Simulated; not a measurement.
# BP (NiAs type): the structure under pressure, part 3 of 4

The task, for BP (NiAs type): follow the structure under pressure.

DFT r2SCAN, scalar-relativistic, plane waves, PAW. The steps go on from the part before.

## (4) Cell and atoms relaxed at 140 GPa

It takes the final geometry of step 3.

input.yaml

```yaml
crystal:
  lattice:
    - [2.7249840015, 0.0, 0.0]
    - [-1.3624920008, 2.3599053702, 0.0]
    - [0.0, 0.0, 4.5884645191]
  atoms:
    - { symbol: B, position: [0.0, 0.0, 0.0] }
    - { symbol: B, position: [0.0, 0.0, 0.5] }
    - { symbol: P, position: [0.3333333333, 0.6666666667, 0.25] }
    - { symbol: P, position: [0.6666666667, 0.3333333333, 0.75] }
scf:
  occupations: { method: gaussian, width: 0.1 }
output:
  forces: true
  stress: true
  eigenvalues: true
hamiltonian:
  xc: r2scan
basis:
  ecutwfc: 560
kpoints:
  mp_grid: { grid: [18, 18, 10] }
relax:
  f_tol: 0.003
  max_steps: 60
  cell: { stress_tol: 0.02, p_target: 140 }
```

The run is started by

```
$ dft run input.yaml --threads 1 --pin off --max-ram 2867MiB --backend cpu --events-out ev --progress --plain --runs-dir out
```

What it wrote:

```text
Engine: dft, x86_64-unknown-linux-gnu
Pseudopotentials: kind: paw
Pseudopotential: B, paw, valence charge 3, recommended cutoff 500 eV (meta_gga), B.paw
Pseudopotential: P, paw, valence charge 5, recommended cutoff 500 eV (meta_gga), P.paw
Functional definition: r2SCAN
  parameter k0 = 0.174
  parameter k1 = 0.065
  parameter a1 = 4.9479
  exchange = r2scan_x(k0 = k0, k1 = k1, a1 = a1)
  correlation = r2scan_c
Crystal: 4 atoms, lattice volume = 29.507 Å³
Basis set: ecut = 560 eV, 881 PW (Γ), exchange–correlation on 96×96×144 points (64 copies of the dense FFT grid, shifted against one another)
Bands: 12, of which v1, the nominal top of the filled ones, is band 8 counted from 1 (7 counted from 0)
Symmetry: 24 space group operations
Space group: P63/mmc (ITA 194), of the structure as read, at distance tolerance 3.1e-5 Å
k-points: 222 of 3240
Non-local potential: B, projectors of the file, l = 0: 2, l = 1: 2, l = 2: 1
Non-local potential: P, projectors of the file, l = 0: 2, l = 1: 2, l = 2: 2
PAW form: soft (Blöchl's): semilocal exchange-correlation on the pseudo side does not see the compensation charge
PAW frozen core: B, regenerated for the run's functional (the file was generated under x = pbe(κ = 0.804, μ = 0.2195149727645171), c = pbe(β = 0.06672455060314922))
PAW frozen core: P, regenerated for the run's functional (the file was generated under x = pbe(κ = 0.804, μ = 0.2195149727645171), c = pbe(β = 0.06672455060314922))
PAW one-centre angular grid: B, 302 points (default); XC on 160 Gauss nodes
PAW one-centre angular grid: P, 302 points (default); XC on 160 Gauss nodes
Initial density: superposition of atomic densities (neutral atoms: chi_scale 0, normalization atom), corrected by the library's trained network
Initial wavefunctions: pseudopotential atomic-orbital guess
Functional: x = r2scan, c = r2scan; τ floored in thin density (d = 2e-4 eV/Å³)
SCF iter   1: F=—  HF=-1825.043333 eV  |F-HF|=—  |Δ(HF+E_count)|=         —  Δρ=1.59e-2  dr2=6.60e-2  dr2_τ=4.37e-1  ethr=1.77e-3  ⟨swp⟩=5.9  Hψ=18883  notcnv=0
preconditioner: auto → none  [metal: Δε(μ)=0.024 eV  Ē_g=12.709 eV  σ=0.100 eV  W_gap=0.14  n_scr=2 (ndim 8)  ℏωp=27.3 eV  f_vac=0.000  D(μ)=0.54/eV (n_scr^D=2)  sad-step TF]
SCF iter   2: F=—  HF=-1825.178444 eV  |F-HF|=—  |Δ(HF+E_count)|=   1.35e-1  Δρ=9.94e-3  dr2=2.29e-2  dr2_τ=6.29e-4  ethr=4.13e-4  ⟨swp⟩=2.0  Hψ=7064  notcnv=0  defer=40
SCF iter   3: F=—  HF=-1825.185561 eV  |F-HF|=—  |Δ(HF+E_count)|=   7.12e-3  Δρ=1.60e-3  dr2=5.73e-4  dr2_τ=6.84e-5  ethr=1.43e-4  ⟨swp⟩=2.7  Hψ=4612  notcnv=0  defer=40
SCF iter   4: F=—  HF=-1825.185488 eV  |F-HF|=—  |Δ(HF+E_count)|=   7.30e-5  Δρ=6.08e-4  dr2=5.18e-5  dr2_τ=3.18e-6  ethr=3.58e-6  ⟨swp⟩=2.3  Hψ=4335  notcnv=0  defer=40
SCF iter   5: F=—  HF=-1825.185498 eV  |F-HF|=—  |Δ(HF+E_count)|=   1.03e-5  Δρ=3.41e-5  dr2=3.41e-7  dr2_τ=7.36e-9  ethr=3.24e-7  ⟨swp⟩=2.0  Hψ=4198  notcnv=0  defer=40
SCF iter   6: F=-1825.185498 eV  HF=-1825.185498 eV  |F-HF|=2.91e-10  |Δ(HF+E_count)|=  8.67e-10  Δρ=3.04e-6  dr2=1.50e-9  dr2_τ=1.10e-10  ethr=6.25e-10  ⟨swp⟩=7.0  Hψ=14424  notcnv=0
SCF 1 converged in 6 iterations: F = -1825.185498 eV  dr2 = 1.50e-9
relax step   1: F+E_penalty+E_count = -1825.18549801 eV  Δ(F+E_penalty+E_count) = +0.000e0 eV  max|allowed force component| = 3.146e-16 eV/Å  Δτ_max = 0.0000 Å  P = +100.001 GPa  Ω = 29.507 Å³  (6 SCF iters, dr2 threshold 1.00e-7 eV, accepted)
Crystal: 4 atoms, lattice volume = 28.084 Å³
Basis set: ecut = 560 eV, 845 PW (Γ), exchange–correlation on 96×96×144 points (64 copies of the dense FFT grid, shifted against one another)
Initial density: handed on by an earlier stage of this run
Initial wavefunctions: those handed on with the density
iter 1 solved again at ethr=1.32e-4 eV; its pass at ethr=3.10e-3 eV (dr2=2.11e-2 eV) is discarded
SCF iter   1: F=—  HF=-1824.177073 eV  |F-HF|=—  |Δ(HF+E_count)|=         —  Δρ=8.35e-3  dr2=2.09e-2  dr2_τ=1.49e-2  ethr=1.32e-4  ⟨swp⟩=1.0  Hψ=20219  notcnv=0
preconditioner: auto → none  [metal: Δε(μ)=0.045 eV  Ē_g=13.113 eV  σ=0.100 eV  W_gap=0.25  n_scr=2 (ndim 8)  ℏωp=28.0 eV  f_vac=0.000  D(μ)=0.59/eV (n_scr^D=2)]
SCF iter   2: F=—  HF=-1824.186599 eV  |F-HF|=—  |Δ(HF+E_count)|=   9.53e-3  Δρ=2.08e-3  dr2=8.39e-4  dr2_τ=1.85e-4  ethr=1.31e-4  ⟨swp⟩=2.0  Hψ=5055  notcnv=0
SCF iter   3: F=—  HF=-1824.186771 eV  |F-HF|=—  |Δ(HF+E_count)|=   1.72e-4  Δρ=7.42e-4  dr2=7.49e-5  dr2_τ=1.26e-5  ethr=5.24e-6  ⟨swp⟩=2.5  Hψ=4447  notcnv=0
SCF iter   4: F=—  HF=-1824.186814 eV  |F-HF|=—  |Δ(HF+E_count)|=   4.29e-5  Δρ=7.15e-5  dr2=6.16e-7  dr2_τ=3.38e-8  ethr=4.68e-7  ⟨swp⟩=2.2  Hψ=4261  notcnv=0
SCF iter   5: F=-1824.186815 eV  HF=-1824.186815 eV  |F-HF|=1.70e-9  |Δ(HF+E_count)|=   7.54e-7  Δρ=5.49e-6  dr2=4.20e-9  dr2_τ=1.09e-9  ethr=2.50e-9  ⟨swp⟩=6.4  Hψ=14083  notcnv=0
SCF 2 converged in 5 iterations: F = -1824.186815 eV  dr2 = 4.20e-9
relax step   2: F+E_penalty+E_count = -1824.18681477 eV  Δ(F+E_penalty+E_count) = +9.987e-1 eV  max|allowed force component| = 2.035e-16 eV/Å  Δτ_max = 0.0000 Å  P = +125.698 GPa  Ω = 28.084 Å³  energy of the carried Pulay correction = +2.348e-4 eV  (5 SCF iters, dr2 threshold 4.00e-7 eV, accepted)
Crystal: 4 atoms, lattice volume = 27.350 Å³
Basis set: ecut = 560 eV, 809 PW (Γ), exchange–correlation on 96×96×144 points (64 copies of the dense FFT grid, shifted against one another)
iter 1 solved again at ethr=3.97e-5 eV; its pass at ethr=3.10e-3 eV (dr2=6.35e-3 eV) is discarded
SCF iter   1: F=—  HF=-1823.574306 eV  |F-HF|=—  |Δ(HF+E_count)|=         —  Δρ=4.62e-3  dr2=6.14e-3  dr2_τ=4.66e-3  ethr=3.97e-5  ⟨swp⟩=1.7  Hψ=19394  notcnv=0
preconditioner: auto → none  [metal: Δε(μ)=0.007 eV  Ē_g=13.329 eV  σ=0.100 eV  W_gap=0.04  n_scr=2 (ndim 8)  ℏωp=28.4 eV  f_vac=0.000  D(μ)=0.67/eV (n_scr^D=2)]
SCF iter   2: F=—  HF=-1823.577158 eV  |F-HF|=—  |Δ(HF+E_count)|=   2.85e-3  Δρ=1.16e-3  dr2=2.56e-4  dr2_τ=5.48e-5  ethr=3.84e-5  ⟨swp⟩=2.0  Hψ=4179  notcnv=0
SCF iter   3: F=—  HF=-1823.577197 eV  |F-HF|=—  |Δ(HF+E_count)|=   3.85e-5  Δρ=3.96e-4  dr2=1.96e-5  dr2_τ=3.62e-6  ethr=1.60e-6  ⟨swp⟩=2.5  Hψ=4439  notcnv=0
SCF iter   4: F=-1823.577209 eV  HF=-1823.577209 eV  |F-HF|=2.55e-7  |Δ(HF+E_count)|=   1.21e-5  Δρ=4.17e-5  dr2=1.90e-7  dr2_τ=1.12e-8  ethr=2.50e-9  ⟨swp⟩=5.7  Hψ=16722  notcnv=0
SCF 3 converged in 4 iterations: F = -1823.577209 eV  dr2 = 1.90e-7
relax step   3: F+E_penalty+E_count = -1823.57720907 eV  Δ(F+E_penalty+E_count) = +6.096e-1 eV  max|allowed force component| = 1.480e-16 eV/Å  Δτ_max = 0.0000 Å  P = +140.947 GPa  Ω = 27.350 Å³  energy of the carried Pulay correction = +3.603e-4 eV  (4 SCF iters, dr2 threshold 4.00e-7 eV, accepted)
Crystal: 4 atoms, lattice volume = 27.395 Å³
iter 1 solved again at ethr=1.42e-7 eV; its pass at ethr=3.10e-3 eV (dr2=2.27e-5 eV) is discarded
SCF iter   1: F=—  HF=-1823.616779 eV  |F-HF|=—  |Δ(HF+E_count)|=         —  Δρ=2.79e-4  dr2=2.21e-5  dr2_τ=1.79e-5  ethr=1.42e-7  ⟨swp⟩=2.4  Hψ=19147  notcnv=0
preconditioner: auto → none  [metal: Δε(μ)=0.036 eV  Ē_g=13.310 eV  σ=0.100 eV  W_gap=0.20  n_scr=2 (ndim 8)  ℏωp=28.4 eV  f_vac=0.000  D(μ)=0.63/eV (n_scr^D=2)]
SCF iter   2: F=—  HF=-1823.616788 eV  |F-HF|=—  |Δ(HF+E_count)|=   9.29e-6  Δρ=5.72e-5  dr2=6.67e-7  dr2_τ=1.88e-7  ethr=1.38e-7  ⟨swp⟩=2.1  Hψ=4144  notcnv=0
SCF iter   3: F=-1823.616788 eV  HF=-1823.616788 eV  |F-HF|=1.34e-8  |Δ(HF+E_count)|=   1.92e-7  Δρ=1.65e-5  dr2=2.63e-8  dr2_τ=1.05e-8  ethr=2.50e-9  ⟨swp⟩=5.4  Hψ=13336  notcnv=0
SCF 4 converged in 3 iterations: F = -1823.616788 eV  dr2 = 2.63e-8
relax step   4: F+E_penalty+E_count = -1823.61678786 eV  Δ(F+E_penalty+E_count) = -3.958e-2 eV  max|allowed force component| = 2.035e-16 eV/Å  Δτ_max = 0.0000 Å  P = +139.968 GPa  Ω = 27.395 Å³  energy of the carried Pulay correction = +3.525e-4 eV  (3 SCF iters, dr2 threshold 4.00e-7 eV, accepted)
iter 1 solved again at ethr=1.27e-9 eV; its pass at ethr=3.10e-3 eV (dr2=2.03e-7 eV) is discarded
SCF iter   1: F=—  HF=-1823.616792 eV  |F-HF|=—  |Δ(HF+E_count)|=         —  Δρ=3.75e-5  dr2=1.76e-7  dr2_τ=3.10e-8  ethr=1.27e-9  ⟨swp⟩=2.0  Hψ=19270  notcnv=0
preconditioner: auto → none  [metal: Δε(μ)=0.031 eV  Ē_g=13.310 eV  σ=0.100 eV  W_gap=0.17  n_scr=2 (ndim 8)  ℏωp=28.4 eV  f_vac=0.000  D(μ)=0.63/eV (n_scr^D=2)]
SCF iter   2: F=-1823.616792 eV  HF=-1823.616792 eV  |F-HF|=1.69e-8  |Δ(HF+E_count)|=   3.39e-8  Δρ=1.90e-5  dr2=3.42e-8  dr2_τ=2.68e-9  ethr=4.84e-10  ⟨swp⟩=2.5  Hψ=9933  notcnv=0
SCF 5 converged in 2 iterations: F = -1823.616792 eV  dr2 = 3.42e-8
relax step   5: F+E_penalty+E_count = -1823.61679164 eV  Δ(F+E_penalty+E_count) = -3.779e-6 eV  max|allowed force component| = 2.220e-16 eV/Å  Δτ_max = 0.0000 Å  P = +139.971 GPa  Ω = 27.395 Å³  energy of the carried Pulay correction = +3.524e-4 eV  (2 SCF iters, dr2 threshold 7.74e-8 eV, accepted)
Crystal: 4 atoms, lattice volume = 27.394 Å³
iter 1 solved again at ethr=8.37e-9 eV; its pass at ethr=3.10e-3 eV (dr2=1.34e-6 eV) is discarded
SCF iter   1: F=—  HF=-1823.615911 eV  |F-HF|=—  |Δ(HF+E_count)|=         —  Δρ=8.57e-5  dr2=1.19e-6  dr2_τ=1.36e-7  ethr=8.37e-9  ⟨swp⟩=2.1  Hψ=19152  notcnv=0
preconditioner: auto → none  [metal: Δε(μ)=0.020 eV  Ē_g=13.311 eV  σ=0.100 eV  W_gap=0.11  n_scr=2 (ndim 8)  ℏωp=28.4 eV  f_vac=0.000  D(μ)=0.62/eV (n_scr^D=2)]
SCF iter   2: F=—  HF=-1823.615911 eV  |F-HF|=—  |Δ(HF+E_count)|=   1.04e-7  Δρ=4.17e-5  dr2=2.08e-7  dr2_τ=3.96e-9  ethr=7.44e-9  ⟨swp⟩=2.0  Hψ=4301  notcnv=0
SCF iter   3: F=-1823.615912 eV  HF=-1823.615912 eV  |F-HF|=3.18e-9  |Δ(HF+E_count)|=   1.04e-7  Δρ=8.77e-6  dr2=1.00e-8  dr2_τ=8.50e-10  ethr=2.49e-10  ⟨swp⟩=4.8  Hψ=9637  notcnv=0
SCF 6 converged in 3 iterations: F = -1823.615912 eV  dr2 = 1.00e-8
relax step   6: F+E_penalty+E_count = -1823.61591156 eV  Δ(F+E_penalty+E_count) = +8.801e-4 eV  max|allowed force component| = 5.089e-16 eV/Å  Δτ_max = 0.0000 Å  P = +139.999 GPa  Ω = 27.394 Å³  energy of the carried Pulay correction = +3.525e-4 eV  (3 SCF iters, dr2 threshold 3.99e-8 eV, accepted)
Initial wavefunctions: pseudopotential atomic-orbital guess (no wavefunctions were taken with the density)
iter 1 solved again at ethr=1.61e-7 eV; its pass at ethr=3.10e-3 eV (dr2=2.58e-5 eV) is discarded
SCF iter   1: F=—  HF=-1823.615546 eV  |F-HF|=—  |Δ(HF+E_count)|=         —  Δρ=5.78e-5  dr2=6.54e-8  dr2_τ=3.32e-7  ethr=1.61e-7  ⟨swp⟩=3.1  Hψ=27076  notcnv=0
preconditioner: auto → none  [metal: Δε(μ)=0.019 eV  Ē_g=13.311 eV  σ=0.100 eV  W_gap=0.11  n_scr=2 (ndim 8)  ℏωp=28.4 eV  f_vac=0.000  D(μ)=0.62/eV (n_scr^D=2)]
SCF iter   2: F=—  HF=-1823.615548 eV  |F-HF|=—  |Δ(HF+E_count)|=   1.94e-6  Δρ=2.98e-5  dr2=1.74e-8  dr2_τ=4.40e-8  ethr=4.09e-10  ⟨swp⟩=2.0  Hψ=4435  notcnv=0
SCF iter   3: F=—  HF=-1823.615549 eV  |F-HF|=—  |Δ(HF+E_count)|=   3.46e-7  Δρ=1.22e-6  dr2=2.29e-10  dr2_τ=3.86e-11  ethr=1.09e-10  ⟨swp⟩=2.0  Hψ=4443  notcnv=0
SCF iter   4: F=-1823.615549 eV  HF=-1823.615549 eV  |F-HF|=3.18e-12  |Δ(HF+E_count)|=  1.97e-10  Δρ=1.38e-7  dr2=2.98e-12  dr2_τ=5.78e-13  ethr=1.00e-12  ⟨swp⟩=5.3  Hψ=15415  notcnv=0
SCF 7 converged in 4 iterations: F = -1823.615549 eV  dr2 = 2.98e-12
relax step   7: F+E_penalty+E_count = -1823.61554853 eV  Δ(F+E_penalty+E_count) = +3.630e-4 eV  max|allowed force component| = 5.366e-16 eV/Å  Δτ_max = 0.0000 Å  P = +140.002 GPa  Ω = 27.394 Å³  stress off target by 2.75e-3 GPa  SCF on the basis re-selected at this cell (its energy is not comparable with the rows above)  (4 SCF iters)
basis re-selected at this cell: Δ(F+E_penalty+E_count) = +3.630e-4 eV, ΔP = +0.003 GPa vs the last step (what re-selecting the basis moved, of the pressure what is left beyond the Pulay correction that the steps carried, after the strain that the cell walked since its last selection, with what the two solves' SCF thresholds leave and, on support functions, any second-order correction that the steps lacked; it is no measure of the basis error at this ecutwfc). This SCF's stress stands 2.75e-3 GPa from its target on what of the cell is left free (relax.cell.stress_tol is 2.00e-2 GPa) and its largest allowed force component is 5.37e-16 eV/Å (relax.f_tol is 3.00e-3 eV/Å): within both
SCF converged after 4 iterations
Free energy (F): -1823.615549 eV
Harris-Foulkes:  -1823.615549 eV  (|F-HF|=3.18e-12)
Internal energy: -1823.612442 eV  (E = F + TS)
E sigma→0 (E₀):  -1823.613996 eV
Entropy (-TS):   -0.003106 eV (-0.777 meV/atom)
Fermi energy:    19.155637 eV
--- Per-component energies (eV) ---
  E_band       = 157.081199
  E_kinetic    = 288.672663
  E_local      = 10.854614  (includes V_loc(G=0)·N_el)
  E_nonlocal   = 93.258376
  E_hartree    = 6.982478
  E_xc         = -196.737803
  E_vxc        = -239.096838  (∫ρ·V_xc dr)
  E_paw        = -1313.040030  (= ΣΔE_a)
  E_vpaw       = -22.242138  (= ΣTr[D̂ρ^β])
  E_aug_tail   = -0.000001  (compensation charges beyond the density's cutoff)
  E_vtau       = 11.669574  (kinetic-family band-sum trace: ∫τ·v_τ [+ j·A + Jᵃ·Aᵃ] dr)
  E_ewald      = -713.384171
  E_core_change = -0.218568  (= ΣΔE_core)
  E_smearing   = -0.003106  (= −TS)
  E_closure    = 0.000000  (closes the sum)
  Σ components = -1823.615549   (vs F -1823.615549, Δ=0.00e0)
--- Forces (eV/Å), atoms counted from 1 ---
  atom   1  B     -0.00000000     0.00000000     0.00000000
  atom   2  B     -0.00000000    -0.00000000     0.00000000
  atom   3  P     -0.00000000     0.00000000     0.00000000
  atom   4  P      0.00000000    -0.00000000     0.00000000
  max |Σ_I F_I| component: 7.40e-17 eV/Å
--- Stress (GPa, compression-positive) ---
      140.002752      -0.000000       0.000000
       -0.000000     140.002752       0.000000
        0.000000       0.000000     140.000300
  P = ⅓ Tr σ = 140.0019 GPa (1400.019 kbar)
--- Band table (eV; the first three rows and the last of 222) ---
  k-point 0: bands = ["-3.8602", "2.0536", "3.9023", "17.4750", "17.4750", "19.4063", "21.6419", "21.6419", "22.7602", "22.7602", "25.1003", "27.8579"]
  k-point 1: bands = ["-3.7920", "1.4140", "4.6667", "17.5413", "17.5413", "18.6367", "21.5244", "21.5244", "22.6905", "22.6905", "25.7572", "27.3226"]
  k-point 2: bands = ["-3.5877", "0.3989", "6.0553", "16.9738", "17.7395", "17.7395", "21.0961", "21.0961", "22.7029", "22.7029", "26.3863", "26.3863"]
  k-point 221: bands = ["5.9846", "5.9846", "6.0506", "6.0506", "7.1901", "7.1901", "18.7625", "18.7625", "19.4879", "19.4879", "22.4900", "22.4900"]
--- Relaxed structure (6 steps of the walk, 6 accepted, 1 SCFs on fresh bases) ---
  F+E_penalty+E_count = -1823.61554853 eV   max|allowed force component| = 5.366e-16 eV/Å   (the final SCF, on the basis selected at the relaxed cell)
  cell:  # Å, volume = 27.3945 Å³
    - [2.6537986343394797, 2.811340836408982e-11, 0.0]
    - [-1.3268993171940868, 2.2982570338523827, 0.0]
    - [0.0, 0.0, 4.4915493975158585]
  atoms:
    - { symbol: B, position: [-1.237784554374178e-36, -6.156649482504087e-36, 1.4981467061871275e-37] }
    - { symbol: B, position: [-2.827731236142595e-35, -3.115517014258621e-35, 0.5] }
    - { symbol: P, position: [0.33333333333333337, 0.6666666666666667, 0.25] }
    - { symbol: P, position: [0.6666666666666667, 0.3333333333333333, 0.7499999999999999] }
```

It took 94 s on 1 thread of Intel Xeon at 2.30GHz, shared host; peak memory 0.56 GiB.

Step by step:

| step | energy from step 1 (eV/cell) | largest force component (eV/Å) | pressure (GPa) | volume (Å³) |
| --- | --- | --- | --- | --- |
| 1 | 0.0000 | 0.0000 | 100.00 | 29.51 |
| 2 | 0.9987 | 0.0000 | 125.70 | 28.08 |
| 3 | 1.6083 | 0.0000 | 140.95 | 27.35 |
| 4 | 1.5687 | 0.0000 | 139.97 | 27.40 |
| 5 | 1.5687 | 0.0000 | 139.97 | 27.40 |
| 6 | 1.5696 | 0.0000 | 140.00 | 27.39 |
| 7 | 1.5699 | 0.0000 | 140.00 | 27.39 |

Step 1 is the start. Step 7 repeats the geometry before it on a plane-wave basis chosen anew for that cell, so its energy need not be comparable with the rows above.

«Before» is this run's own start.

|  | before | after | change |
| --- | --- | --- | --- |
| a (Å) | 2.725 | 2.654 | -2.6 % |
| b (Å) | 2.725 | 2.654 | -2.6 % |
| c (Å) | 4.588 | 4.492 | -2.1 % |
| volume (Å³/atom) | 7.38 | 6.85 | -7.2 % |
| shortest distance (Å) | 1.947 | 1.900 | -2.4 % |
| space group (0.01 Å) | P6_3/mmc | P6_3/mmc | same |

Forces and stress were held to the start's 24 operations: a distortion of lower symmetry was not tested.

(Part 3 of 4 ends here.)
